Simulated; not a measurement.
# Bi2Mo: a trial structure relaxed

Aim: relax Bi2Mo from this start, AlB2 type (P6/mmm, No. 191), and see where it ends.

Computed with an electronic-structure code (DFT PBE, scalar-relativistic, plane waves, PAW, unless a step's input says otherwise).

## 1. The structure to begin with

Symmetry: P6/mmm, No. 191, hexagonal system. The conventional cell has a = 3.883 Å, b = 3.883 Å, c = 4.192 Å, α = 90.00°, β = 90.00°, γ = 120.00°. Bi (site symmetry -6m2) is surrounded by 3 Bi at 2.24 Å. Mo (site symmetry 6/mmm) is surrounded by 12 Bi at 3.07 Å.

Structure file:

```
Bi Mo
1.0
     3.88278    0.00000    0.00000
    -1.94139    3.36259    0.00000
     0.00000    0.00000    4.19237
Bi Mo
2 1
Cartesian
  0.0000 2.2417 2.0962
  1.9414 1.1209 2.0962
  0.0000 0.0000 0.0000
```

## 2. Probe: one point at the start

Contents of input.yaml:

```yaml
crystal:
  lattice:
    - [3.8827808962, 0.0, 0.0]
    - [-1.9413904481, 3.3625868935, 0.0]
    - [0.0, 0.0, 4.1923713996]
  atoms:
    - { symbol: Bi, position: [0.3333333333, 0.6666666667, 0.5] }
    - { symbol: Bi, position: [0.6666666667, 0.3333333333, 0.5] }
    - { symbol: Mo, position: [0.0, 0.0, 0.0] }
basis:
  ecutwfc: 420
kpoints:
  mp_grid: { grid: [6, 6, 4] }
hamiltonian:
  xc: pbe
scf:
  occupations: { method: gaussian, width: 0.1 }
  lower_state_search: "off"
output:
  forces: true
  stress: true
  eigenvalues: true
```

On the command line:

```bash
dft run input.yaml --threads 1 --pin off --max-ram 2560MiB --backend cpu --events-out ev --progress --plain --runs-dir out
```

Standard output, shortened:

```text
[...]
SCF converged after 6 iterations
Free energy (F): -29730.028869 eV
[...]
E sigma→0 (E₀):  -29730.020112 eV
Entropy (-TS):   -0.017514 eV (-5.838 meV/atom)
Fermi energy:    21.775186 eV
[...]
--- Forces (eV/Å), atoms counted from 1 ---
  atom   1  Bi    -0.00000000     0.00000000     0.00000000
  atom   2  Bi     0.00000000    -0.00000000    -0.00000000
  atom   3  Mo    -0.00000000    -0.00000000     0.00000000
[...]
--- Stress (GPa, compression-positive) ---
      184.336122       0.000000      -0.000000
        0.000000     184.336122       0.000000
       -0.000000       0.000000      18.311465
  P = ⅓ Tr σ = 128.9946 GPa (1289.946 kbar)
--- Band table (eV; the first three rows and the last of 21) ---
  k-point 0: bands = ["-38.7244", "-12.9273", "-12.9273", "-12.9211", "-5.4483", "-5.3018", "-5.3018", "-4.5559", "-4.5559", "-4.0841", "-4.0841", "-3.0790", "-3.0790", "-2.7010", "2.5710", "15.4229", "16.9973", "16.9973", "17.8561", "18.5506", "20.9055", "20.9055", "21.5183", "22.3809", [...]
[...]
```

Wall time 2.7 s (1 thread of AMD EPYC 7R43 (Zen 3), shared host); peak memory 0.37 GiB.

Read-out: pressure 129.0 GPa, largest force 0.00 eV/Å, gap on this mesh none (metal). With stress or forces this large, a rough relaxation on a coarse mesh goes ahead of the careful one.

## 3. Coarse relaxation

input.yaml: that of step 2 with these lines changed.

```diff
@@ -22 +22,6 @@
   eigenvalues: true
+relax:
+  adjacent_minimum: "off"
+  f_tol: 0.04
+  max_steps: 70
+  cell: { stress_tol: 0.4 }
```

On the command line:

```bash
dft run input.yaml --threads 1 --pin off --max-ram 2560MiB --backend cpu --events-out ev --progress --plain --runs-dir out
```

Standard output:

```text
Warning: RAYON_NUM_THREADS=1 ignored (pool sized by the plan → 1); use --threads N
Engine: dft, x86_64-unknown-linux-gnu
Pseudopotentials: kind: paw
Pseudopotential: Bi, paw, valence charge 15, recommended cutoff 420 eV (normal), Bi.paw
Pseudopotential: Mo, paw, valence charge 14, recommended cutoff 420 eV (normal), Mo.paw
Functional definition: PBE
  parameter kappa = 0.804
  parameter beta = 0.06672455060314922
  exchange = pbe_x(kappa = kappa, mu = beta*pi^2/3)
  correlation = pbe_c(beta = beta)
Crystal: 3 atoms, lattice volume = 54.736 Å³
Basis set: ecut = 420 eV, 1083 PW (Γ), exchange–correlation on 54×54×60 points (8 copies of the dense FFT grid, shifted against one another)
Bands: 27, of which v1, the nominal top of the filled ones, is band 22 counted from 1 (21 counted from 0)
Symmetry: 24 space group operations
Space group: P6/mmm (ITA 191), of the structure as read, at distance tolerance 3.8e-5 Å
k-points: 21 of 144
Non-local potential: Bi, projectors of the file, l = 0: 2, l = 1: 2, l = 2: 2, l = 3: 2
Non-local potential: Mo, projectors of the file, l = 0: 3, l = 1: 2, l = 2: 2, l = 3: 1
PAW form: soft (Blöchl's): semilocal exchange-correlation on the pseudo side does not see the compensation charge
PAW one-centre angular grid: Bi, 590 points (default); XC on 64 Gauss nodes
PAW one-centre angular grid: Mo, 590 points (default); XC on 64 Gauss nodes
Initial density: superposition of atomic densities (neutral atoms: chi_scale 0, normalization atom), corrected by the library's trained network
Initial wavefunctions: pseudopotential atomic-orbital guess
Functional: x = pbe(κ = 0.804, μ = 0.2195149727645171), c = pbe(β = 0.06672455060314922)
SCF iter   1: F=—  HF=-29730.056423 eV  |F-HF|=—  |Δ(HF+E_count)|=         —  Δρ=1.21e-2  dr2=1.66e-1  ethr=1.77e-3  ⟨swp⟩=6.6  Hψ=2680  notcnv=0
preconditioner: auto → Kerker (q_TF=auto, 2.631 Å⁻¹)  [metal: Δε(μ)=0.089 eV  Ē_g=19.584 eV  σ=0.100 eV  W_gap=0.47  n_scr=20 (ndim 8)  ℏωp=30.1 eV  f_vac=0.000  D(μ)=4.32/eV (n_scr^D=58)]
SCF iter   2: F=—  HF=-29730.036678 eV  |F-HF|=—  |Δ(HF+E_count)|=   1.97e-2  Δρ=6.29e-3  dr2=4.95e-2  ethr=3.78e-4  ⟨swp⟩=1.3  Hψ=743  notcnv=0
preconditioner: auto → Resta (q_TF=auto, 2.631 Å⁻¹)  ε∞=3.4  [insulator: Δε(μ)=0.127 eV  Ē_g=19.518 eV  σ=0.100 eV  W_gap=0.63  n_scr=20 (ndim 8)  ℏωp=30.1 eV  f_vac=0.000  D(μ)=3.85/eV (n_scr^D=52)  ε∞_Penn≈3.4]
SCF iter   3: F=—  HF=-29730.028948 eV  |F-HF|=—  |Δ(HF+E_count)|=   7.73e-3  Δρ=6.74e-4  dr2=4.09e-4  ethr=1.12e-4  ⟨swp⟩=2.0  Hψ=646  notcnv=0  defer=1
SCF iter   4: F=—  HF=-29730.028882 eV  |F-HF|=—  |Δ(HF+E_count)|=   6.63e-5  Δρ=1.41e-4  dr2=9.27e-6  ethr=9.29e-7  ⟨swp⟩=2.9  Hψ=1061  notcnv=0  defer=1
SCF iter   5: F=—  HF=-29730.028869 eV  |F-HF|=—  |Δ(HF+E_count)|=   1.35e-5  Δρ=2.81e-5  dr2=3.28e-7  ethr=2.11e-8  ⟨swp⟩=2.2  Hψ=773  notcnv=0  defer=2
SCF iter   6: F=-29730.028869 eV  HF=-29730.028869 eV  |F-HF|=1.52e-9  |Δ(HF+E_count)|=   1.23e-8  Δρ=5.03e-6  dr2=8.75e-9  ethr=2.27e-10  ⟨swp⟩=8.3  Hψ=2807  notcnv=0
SCF 1 converged in 6 iterations: F = -29730.028869 eV  dr2 = 8.75e-9
relax step   1: F+E_penalty+E_count = -29730.02886855 eV  Δ(F+E_penalty+E_count) = +0.000e0 eV  max|allowed force component| = 2.776e-16 eV/Å  Δτ_max = 0.0000 Å  P = +128.995 GPa  Ω = 54.736 Å³  (6 SCF iters, dr2 threshold 1.00e-7 eV, accepted)
Crystal: 3 atoms, lattice volume = 60.487 Å³
Basis set: ecut = 420 eV, 1191 PW (Γ), exchange–correlation on 54×54×60 points (8 copies of the dense FFT grid, shifted against one another)
Initial density: handed on by an earlier stage of this run
Initial wavefunctions: those handed on with the density
iter 1 solved again at ethr=4.98e-4 eV; its pass at ethr=3.10e-3 eV (dr2=2.19e-1 eV) is discarded
SCF iter   1: F=—  HF=-29735.178887 eV  |F-HF|=—  |Δ(HF+E_count)|=         —  Δρ=1.26e-2  dr2=2.22e-1  ethr=4.98e-4  ⟨swp⟩=1.0  Hψ=3427  notcnv=0
preconditioner: auto → Kerker (q_TF=auto, 2.587 Å⁻¹)  [metal: Δε(μ)=0.019 eV  Ē_g=18.767 eV  σ=0.100 eV  W_gap=0.10  n_scr=20 (ndim 8)  ℏωp=28.6 eV  f_vac=0.000  D(μ)=6.80/eV (n_scr^D=84)]
SCF iter   2: F=—  HF=-29735.153587 eV  |F-HF|=—  |Δ(HF+E_count)|=   2.53e-2  Δρ=7.06e-3  dr2=7.37e-2  ethr=4.98e-4  ⟨swp⟩=1.1  Hψ=569  notcnv=0
SCF iter   3: F=—  HF=-29735.139047 eV  |F-HF|=—  |Δ(HF+E_count)|=   1.45e-2  Δρ=9.86e-4  dr2=1.10e-3  ethr=1.68e-4  ⟨swp⟩=1.7  Hψ=605  notcnv=0
SCF iter   4: F=—  HF=-29735.138718 eV  |F-HF|=—  |Δ(HF+E_count)|=   3.28e-4  Δρ=2.25e-4  dr2=6.81e-5  ethr=2.49e-6  ⟨swp⟩=2.1  Hψ=771  notcnv=0
SCF iter   5: F=—  HF=-29735.138728 eV  |F-HF|=—  |Δ(HF+E_count)|=   1.01e-5  Δρ=1.03e-4  dr2=8.04e-6  ethr=1.55e-7  ⟨swp⟩=2.0  Hψ=719  notcnv=0
SCF iter   6: F=—  HF=-29735.138727 eV  |F-HF|=—  |Δ(HF+E_count)|=   1.20e-6  Δρ=3.04e-5  dr2=6.24e-7  ethr=1.83e-8  ⟨swp⟩=2.2  Hψ=945  notcnv=0
SCF iter   7: F=-29735.138727 eV  HF=-29735.138727 eV  |F-HF|=7.07e-9  |Δ(HF+E_count)|=   6.18e-8  Δρ=9.16e-6  dr2=3.61e-8  ethr=6.82e-10  ⟨swp⟩=6.1  Hψ=2266  notcnv=0
SCF 2 converged in 7 iterations: F = -29735.138727 eV  dr2 = 3.61e-8
relax step   2: F+E_penalty+E_count = -29735.13872715 eV  Δ(F+E_penalty+E_count) = -5.110e0 eV  max|allowed force component| = 4.996e-16 eV/Å  Δτ_max = 0.0000 Å  P = +81.256 GPa  Ω = 60.487 Å³  energy of the carried Pulay correction = -4.255e-3 eV  (7 SCF iters, dr2 threshold 3.00e-7 eV, accepted)
Crystal: 3 atoms, lattice volume = 65.981 Å³
Basis set: ecut = 420 eV, 1281 PW (Γ), exchange–correlation on 54×54×60 points (8 copies of the dense FFT grid, shifted against one another)
iter 1 solved again at ethr=4.45e-4 eV; its pass at ethr=3.10e-3 eV (dr2=1.96e-1 eV) is discarded
SCF iter   1: F=—  HF=-29738.667600 eV  |F-HF|=—  |Δ(HF+E_count)|=         —  Δρ=1.43e-2  dr2=1.94e-1  ethr=4.45e-4  ⟨swp⟩=1.0  Hψ=3425  notcnv=0
preconditioner: auto → Kerker (q_TF=auto, 2.550 Å⁻¹)  [metal: Δε(μ)=0.017 eV  Ē_g=18.026 eV  σ=0.100 eV  W_gap=0.10  n_scr=20 (ndim 8)  ℏωp=27.4 eV  f_vac=0.000  D(μ)=9.89/eV (n_scr^D=150)]
SCF iter   2: F=—  HF=-29738.640361 eV  |F-HF|=—  |Δ(HF+E_count)|=   2.72e-2  Δρ=5.83e-3  dr2=4.48e-2  ethr=4.41e-4  ⟨swp⟩=1.0  Hψ=567  notcnv=0
SCF iter   3: F=—  HF=-29738.633487 eV  |F-HF|=—  |Δ(HF+E_count)|=   6.87e-3  Δρ=1.86e-3  dr2=3.44e-3  ethr=1.02e-4  ⟨swp⟩=1.2  Hψ=572  notcnv=0
SCF iter   4: F=—  HF=-29738.632828 eV  |F-HF|=—  |Δ(HF+E_count)|=   6.59e-4  Δρ=5.95e-4  dr2=1.48e-4  ethr=7.81e-6  ⟨swp⟩=1.7  Hψ=595  notcnv=0
SCF iter   5: F=—  HF=-29738.632787 eV  |F-HF|=—  |Δ(HF+E_count)|=   4.08e-5  Δρ=9.11e-5  dr2=3.94e-6  ethr=3.37e-7  ⟨swp⟩=2.5  Hψ=898  notcnv=0
SCF iter   6: F=-29738.632787 eV  HF=-29738.632788 eV  |F-HF|=2.10e-8  |Δ(HF+E_count)|=   2.92e-7  Δρ=1.62e-5  dr2=1.68e-7  ethr=6.82e-10  ⟨swp⟩=7.3  Hψ=2727  notcnv=0
SCF 3 converged in 6 iterations: F = -29738.632787 eV  dr2 = 1.68e-7
relax step   3: F+E_penalty+E_count = -29738.63278749 eV  Δ(F+E_penalty+E_count) = -3.494e0 eV  max|allowed force component| = 2.220e-16 eV/Å  Δτ_max = 0.0000 Å  P = +50.253 GPa  Ω = 65.981 Å³  energy of the carried Pulay correction = -8.060e-3 eV  (6 SCF iters, dr2 threshold 3.00e-7 eV, accepted)
[... from here on, the SCF cycles and remarks between the steps are left out ...]
relax step   4: F+E_penalty+E_count = -29741.18166447 eV  Δ(F+E_penalty+E_count) = -2.549e0 eV  max|allowed force component| = 5.798e-16 eV/Å  Δτ_max = 0.0000 Å  P = +28.423 GPa  Ω = 70.699 Å³  energy of the carried Pulay correction = -1.128e-2 eV  (6 SCF iters, dr2 threshold 3.00e-7 eV, accepted)
relax step   5: F+E_penalty+E_count = -29743.00179117 eV  Δ(F+E_penalty+E_count) = -1.820e0 eV  max|allowed force component| = 1.850e-16 eV/Å  Δτ_max = 0.0000 Å  P = +12.841 GPa  Ω = 73.616 Å³  energy of the carried Pulay correction = -1.354e-2 eV  (6 SCF iters, dr2 threshold 3.00e-7 eV, accepted)
relax step   6: F+E_penalty+E_count = -29743.91930460 eV  Δ(F+E_penalty+E_count) = -9.175e-1 eV  max|allowed force component| = 4.564e-16 eV/Å  Δτ_max = 0.0000 Å  P = +4.366 GPa  Ω = 73.975 Å³  energy of the carried Pulay correction = -1.433e-2 eV  (6 SCF iters, dr2 threshold 3.00e-7 eV, accepted)
relax step   7: F+E_penalty+E_count = -29744.38892669 eV  Δ(F+E_penalty+E_count) = -4.696e-1 eV  max|allowed force component| = 3.562e-16 eV/Å  Δτ_max = 0.0000 Å  P = +0.653 GPa  Ω = 72.552 Å³  energy of the carried Pulay correction = -1.406e-2 eV  (6 SCF iters, dr2 threshold 3.00e-7 eV, accepted)
relax step   8: F+E_penalty+E_count = -29744.62012943 eV  Δ(F+E_penalty+E_count) = -2.312e-1 eV  max|allowed force component| = 1.727e-16 eV/Å  Δτ_max = 0.0000 Å  P = -0.080 GPa  Ω = 70.144 Å³  energy of the carried Pulay correction = -1.316e-2 eV  (6 SCF iters, dr2 threshold 3.00e-7 eV, accepted)
relax step   9: F+E_penalty+E_count = -29744.63303861 eV  Δ(F+E_penalty+E_count) = -1.291e-2 eV  max|allowed force component| = 1.974e-16 eV/Å  Δτ_max = 0.0000 Å  P = +0.379 GPa  Ω = 69.230 Å³  energy of the carried Pulay correction = -1.278e-2 eV  (6 SCF iters, dr2 threshold 3.00e-7 eV, accepted)
relax step  10: F+E_penalty+E_count = -29744.63327440 eV  Δ(F+E_penalty+E_count) = -2.358e-4 eV  max|allowed force component| = 4.811e-16 eV/Å  Δτ_max = 0.0000 Å  P = +0.148 GPa  Ω = 69.400 Å³  energy of the carried Pulay correction = -1.286e-2 eV  (6 SCF iters, dr2 threshold 3.00e-7 eV, accepted)
relax step  11: F+E_penalty+E_count = -29745.18589162 eV  Δ(F+E_penalty+E_count) = -5.526e-1 eV  max|allowed force component| = 5.304e-16 eV/Å  Δτ_max = 0.0000 Å  P = +10.346 GPa  Ω = 69.400 Å³  stress off target by 1.52e1 GPa  SCF on the basis re-selected at this cell (its energy is not comparable with the rows above)  (7 SCF iters)
relax step  12: F+E_penalty+E_count = -29745.43212507 eV  Δ(F+E_penalty+E_count) = -2.462e-1 eV  max|allowed force component| = 4.749e-16 eV/Å  Δτ_max = 0.0000 Å  P = +7.200 GPa  Ω = 71.262 Å³  energy of the carried Pulay correction = -5.766e-4 eV  (6 SCF iters, dr2 threshold 3.00e-7 eV, accepted)
relax step  13: F+E_penalty+E_count = -29745.60710798 eV  Δ(F+E_penalty+E_count) = -1.750e-1 eV  max|allowed force component| = 9.252e-17 eV/Å  Δτ_max = 0.0000 Å  P = +3.862 GPa  Ω = 73.131 Å³  energy of the carried Pulay correction = -1.225e-3 eV  (6 SCF iters, dr2 threshold 3.00e-7 eV, accepted)
relax step  14: F+E_penalty+E_count = -29745.66402872 eV  Δ(F+E_penalty+E_count) = -5.692e-2 eV  max|allowed force component| = 2.313e-16 eV/Å  Δτ_max = 0.0000 Å  P = +1.477 GPa  Ω = 75.041 Å³  energy of the carried Pulay correction = -1.839e-3 eV  (6 SCF iters, dr2 threshold 3.00e-7 eV, accepted)
relax step  15: F+E_penalty+E_count = -29745.66939190 eV  Δ(F+E_penalty+E_count) = -5.363e-3 eV  max|allowed force component| = 1.480e-16 eV/Å  Δτ_max = 0.0000 Å  P = +0.340 GPa  Ω = 76.061 Å³  energy of the carried Pulay correction = -2.191e-3 eV  (6 SCF iters, dr2 threshold 3.00e-7 eV, accepted)
relax step  16: F+E_penalty+E_count = -29745.66964903 eV  Δ(F+E_penalty+E_count) = -2.571e-4 eV  max|allowed force component| = 3.053e-16 eV/Å  Δτ_max = 0.0000 Å  P = -0.012 GPa  Ω = 76.392 Å³  energy of the carried Pulay correction = -2.307e-3 eV  (6 SCF iters, dr2 threshold 3.00e-7 eV, accepted)
iter 1 solved again at ethr=7.46e-8 eV; its pass at ethr=3.10e-3 eV (dr2=3.28e-5 eV) is discarded
SCF iter   1: F=—  HF=-29745.669191 eV  |F-HF|=—  |Δ(HF+E_count)|=         —  Δρ=8.67e-4  dr2=1.42e-5  ethr=7.46e-8  ⟨swp⟩=4.0  Hψ=3981  notcnv=0
preconditioner: auto → Kerker (q_TF=auto, 2.489 Å⁻¹)  [metal: Δε(μ)=0.028 eV  Ē_g=16.554 eV  σ=0.100 eV  W_gap=0.16  n_scr=26 (ndim 8)  ℏωp=25.5 eV  f_vac=0.000  D(μ)=4.25/eV (n_scr^D=44)]
SCF iter   2: F=—  HF=-29745.670814 eV  |F-HF|=—  |Δ(HF+E_count)|=   1.62e-3  Δρ=4.40e-4  dr2=3.68e-6  ethr=3.22e-8  ⟨swp⟩=1.0  Hψ=567  notcnv=0
SCF iter   3: F=—  HF=-29745.671327 eV  |F-HF|=—  |Δ(HF+E_count)|=   5.14e-4  Δρ=1.03e-5  dr2=2.91e-8  ethr=8.37e-9  ⟨swp⟩=1.3  Hψ=576  notcnv=0
iter 4 did not close the SCF: its close was put off for the readings that it lacked (scf_convergence_deferred on its scf_iter line)
SCF iter   4: F=-29745.671327 eV  HF=-29745.671327 eV  |F-HF|=6.08e-10  |Δ(HF+E_count)|=   1.48e-7  Δρ=1.64e-6  dr2=6.99e-10  ethr=6.62e-11  ⟨swp⟩=2.0  Hψ=1031  notcnv=0
iter 5 did not close the SCF: its close was put off for the readings that it lacked (scf_convergence_deferred on its scf_iter line)
SCF iter   5: F=-29745.671327 eV  HF=-29745.671327 eV  |F-HF|=2.04e-10  |Δ(HF+E_count)|=  4.77e-10  Δρ=4.86e-7  dr2=7.08e-11  ethr=1.59e-12  ⟨swp⟩=2.7  Hψ=945  notcnv=0
SCF iter   6: F=-29745.671327 eV  HF=-29745.671327 eV  |F-HF|=7.28e-12  |Δ(HF+E_count)|=  2.15e-10  Δρ=4.98e-8  dr2=2.08e-12  ethr=1.00e-12  ⟨swp⟩=3.0  Hψ=1725  notcnv=0
SCF 17 converged in 6 iterations: F = -29745.671327 eV  dr2 = 2.08e-12
relax step  17: F+E_penalty+E_count = -29745.67132725 eV  Δ(F+E_penalty+E_count) = -1.678e-3 eV  max|allowed force component| = 3.053e-16 eV/Å  Δτ_max = 0.0000 Å  P = -0.021 GPa  Ω = 76.392 Å³  stress off target by 7.46e-2 GPa  SCF on the basis re-selected at this cell (its energy is not comparable with the rows above)  (6 SCF iters)
basis re-selected at this cell: Δ(F+E_penalty+E_count) = -1.678e-3 eV, ΔP = -0.009 GPa vs the last step (what re-selecting the basis moved, of the pressure what is left beyond the Pulay correction that the steps carried, after the strain that the cell walked since its last selection, with what the two solves' SCF thresholds leave and, on support functions, any second-order correction that the steps lacked; it is no measure of the basis error at this ecutwfc). This SCF's stress stands 7.46e-2 GPa from its target on what of the cell is left free (relax.cell.stress_tol is 4.00e-1 GPa) and its largest allowed force component is 3.05e-16 eV/Å (relax.f_tol is 4.00e-2 eV/Å): within both
SCF converged after 6 iterations
Free energy (F): -29745.671327 eV
Harris-Foulkes:  -29745.671327 eV  (|F-HF|=7.28e-12)
Internal energy: -29745.650058 eV  (E = F + TS)
E sigma→0 (E₀):  -29745.660693 eV
Entropy (-TS):   -0.021269 eV (-7.090 meV/atom)
Fermi energy:    14.036831 eV
--- Per-component energies (eV) ---
  E_band       = -245.698126
  E_kinetic    = 1043.248050
  E_local      = -3651.136015  (includes V_loc(G=0)·N_el)
  E_nonlocal   = 1266.301477
  E_hartree    = 1163.657346
  E_xc         = -484.537359
  E_vxc        = -515.386850  (∫ρ·V_xc dr)
  E_paw        = -24527.820870  (= ΣΔE_a)
  E_vpaw       = -716.038624  (= ΣTr[D̂ρ^β])
  E_aug_tail   = -0.000825  (compensation charges beyond the density's cutoff)
  E_ewald      = -4555.361862
  E_smearing   = -0.021269  (= −TS)
  E_closure    = 0.000000  (closes the sum)
  Σ components = -29745.671327   (vs F -29745.671327, Δ=0.00e0)
--- Forces (eV/Å), atoms counted from 1 ---
  atom   1  Bi    -0.00000000    -0.00000000     0.00000000
  atom   2  Bi     0.00000000     0.00000000    -0.00000000
  atom   3  Mo    -0.00000000     0.00000000     0.00000000
  max |Σ_I F_I| component: 3.70e-17 eV/Å
--- Stress (GPa, compression-positive) ---
        0.005155      -0.000000      -0.000000
       -0.000000       0.005155       0.000000
       -0.000000       0.000000      -0.074596
  P = ⅓ Tr σ = -0.0214 GPa (-0.214 kbar)
--- Band table (eV; the first three rows and the last of 21) ---
  k-point 0: bands = ["-46.9662", "-21.0188", "-21.0188", "-20.9006", "-9.2673", "-9.0757", "-9.0520", "-9.0520", "-8.9273", "-8.9273", "-8.8896", "-8.8896", "-8.8213", "-8.8213", "0.1226", "4.3488", "9.4183", "9.4183", "11.8486", "13.0009", "13.0009", "14.7975", "14.7975", "15.1883", "15.3759", "15.3759", "17.1269"]
  k-point 1: bands = ["-46.9571", "-21.0151", "-21.0071", "-21.0071", "-9.0935", "-9.0455", "-9.0455", "-8.9987", "-8.9987", "-8.8870", "-8.8870", "-8.8775", "-8.8753", "-8.8753", "0.9907", "5.1806", "10.3426", "10.3426", "11.2572", "12.3844", "12.3844", "13.6697", "14.9243", "14.9243", "15.8752", "15.8752", "15.9665"]
  k-point 2: bands = ["-46.9480", "-21.1276", "-20.9954", "-20.9954", "-9.0705", "-9.0705", "-9.0371", "-9.0371", "-8.9352", "-8.9352", "-8.9203", "-8.8778", "-8.8778", "-8.6761", "2.4456", "6.6444", "7.8868", "11.8703", "11.8703", "12.0587", "12.1570", "12.1570", "13.4178", "13.4178", "15.8989", "17.4506", "18.7259"]
  k-point 20: bands = ["-46.9480", "-21.1274", "-20.9957", "-20.9957", "-9.1633", "-9.0885", "-9.0250", "-9.0250", "-9.0034", "-9.0034", "-8.9188", "-8.7392", "-8.7276", "-8.7276", "3.9128", "3.9128", "9.5987", "9.5987", "10.4255", "12.5437", "12.5437", "13.4068", "14.2060", "14.2060", "16.6915", "16.6915", "17.7492"]
--- Relaxed structure (15 steps of the walk, 15 accepted, 2 SCFs on fresh bases) ---
  F+E_penalty+E_count = -29745.67132725 eV   max|allowed force component| = 3.053e-16 eV/Å   (the final SCF, on the basis selected at the relaxed cell)
  cell:  # Å, volume = 76.3920 Å³
    - [5.283396779970502, -1.5099569586745782e-33, -8.224984910496933e-18]
    - [-2.641698389985251, 4.575555829727357, 4.1124924552484725e-18]
    - [-8.880797660856581e-18, 7.478354646927221e-33, 3.1600251863103943]
  atoms:
    - { symbol: Bi, position: [0.3333333333333333, 0.6666666666666666, 0.5] }
    - { symbol: Bi, position: [0.6666666666666666, 0.3333333333333333, 0.5] }
    - { symbol: Mo, position: [3.5831747714011734e-34, 1.503475230286422e-34, 2.8711822033631604e-36] }
```

Run time: 56 s. Hardware: 1 thread of AMD EPYC 7R43 (Zen 3), shared host; peak memory 0.41 GiB.

The steps of the relaxation:

```csv
step,E - E(step 1) (eV/cell),largest force component (eV/Å),pressure (GPa),volume (Å³)
1,0.0000,0.0000,128.99,54.74
2,-5.1099,0.0000,81.26,60.49
3,-8.6039,0.0000,50.25,65.98
4,-11.1528,0.0000,28.42,70.70
5,-12.9729,0.0000,12.84,73.62
6,-13.8904,0.0000,4.37,73.97
7,-14.3601,0.0000,0.65,72.55
8,-14.5913,0.0000,-0.08,70.14
9,-14.6042,0.0000,0.38,69.23
10,-14.6044,0.0000,0.15,69.40
11,-15.1570,0.0000,10.35,69.40
12,-15.4033,0.0000,7.20,71.26
13,-15.5782,0.0000,3.86,73.13
14,-15.6352,0.0000,1.48,75.04
15,-15.6405,0.0000,0.34,76.06
16,-15.6408,0.0000,-0.01,76.39
17,-15.6425,0.0000,-0.02,76.39
```

Step 1 is the start. Steps 11, 17 each repeat the geometry before them on a plane-wave basis chosen anew, so the energy can jump there without any move.

|  | before | after | change |
| --- | --- | --- | --- |
| a (Å) | 3.883 | 5.283 | +36.1 % |
| b (Å) | 3.883 | 5.283 | +36.1 % |
| c (Å) | 4.192 | 3.160 | -24.6 % |
| volume (Å³/atom) | 18.25 | 25.46 | +39.6 % |
| shortest distance (Å) | 2.242 | 3.050 | +36.1 % |
| space group (0.01 Å) | P6/mmm | P6/mmm | same |

Forces and stress were held to the start's 24 operations: a distortion of lower symmetry was not tested.

[end of part 1 of 2]
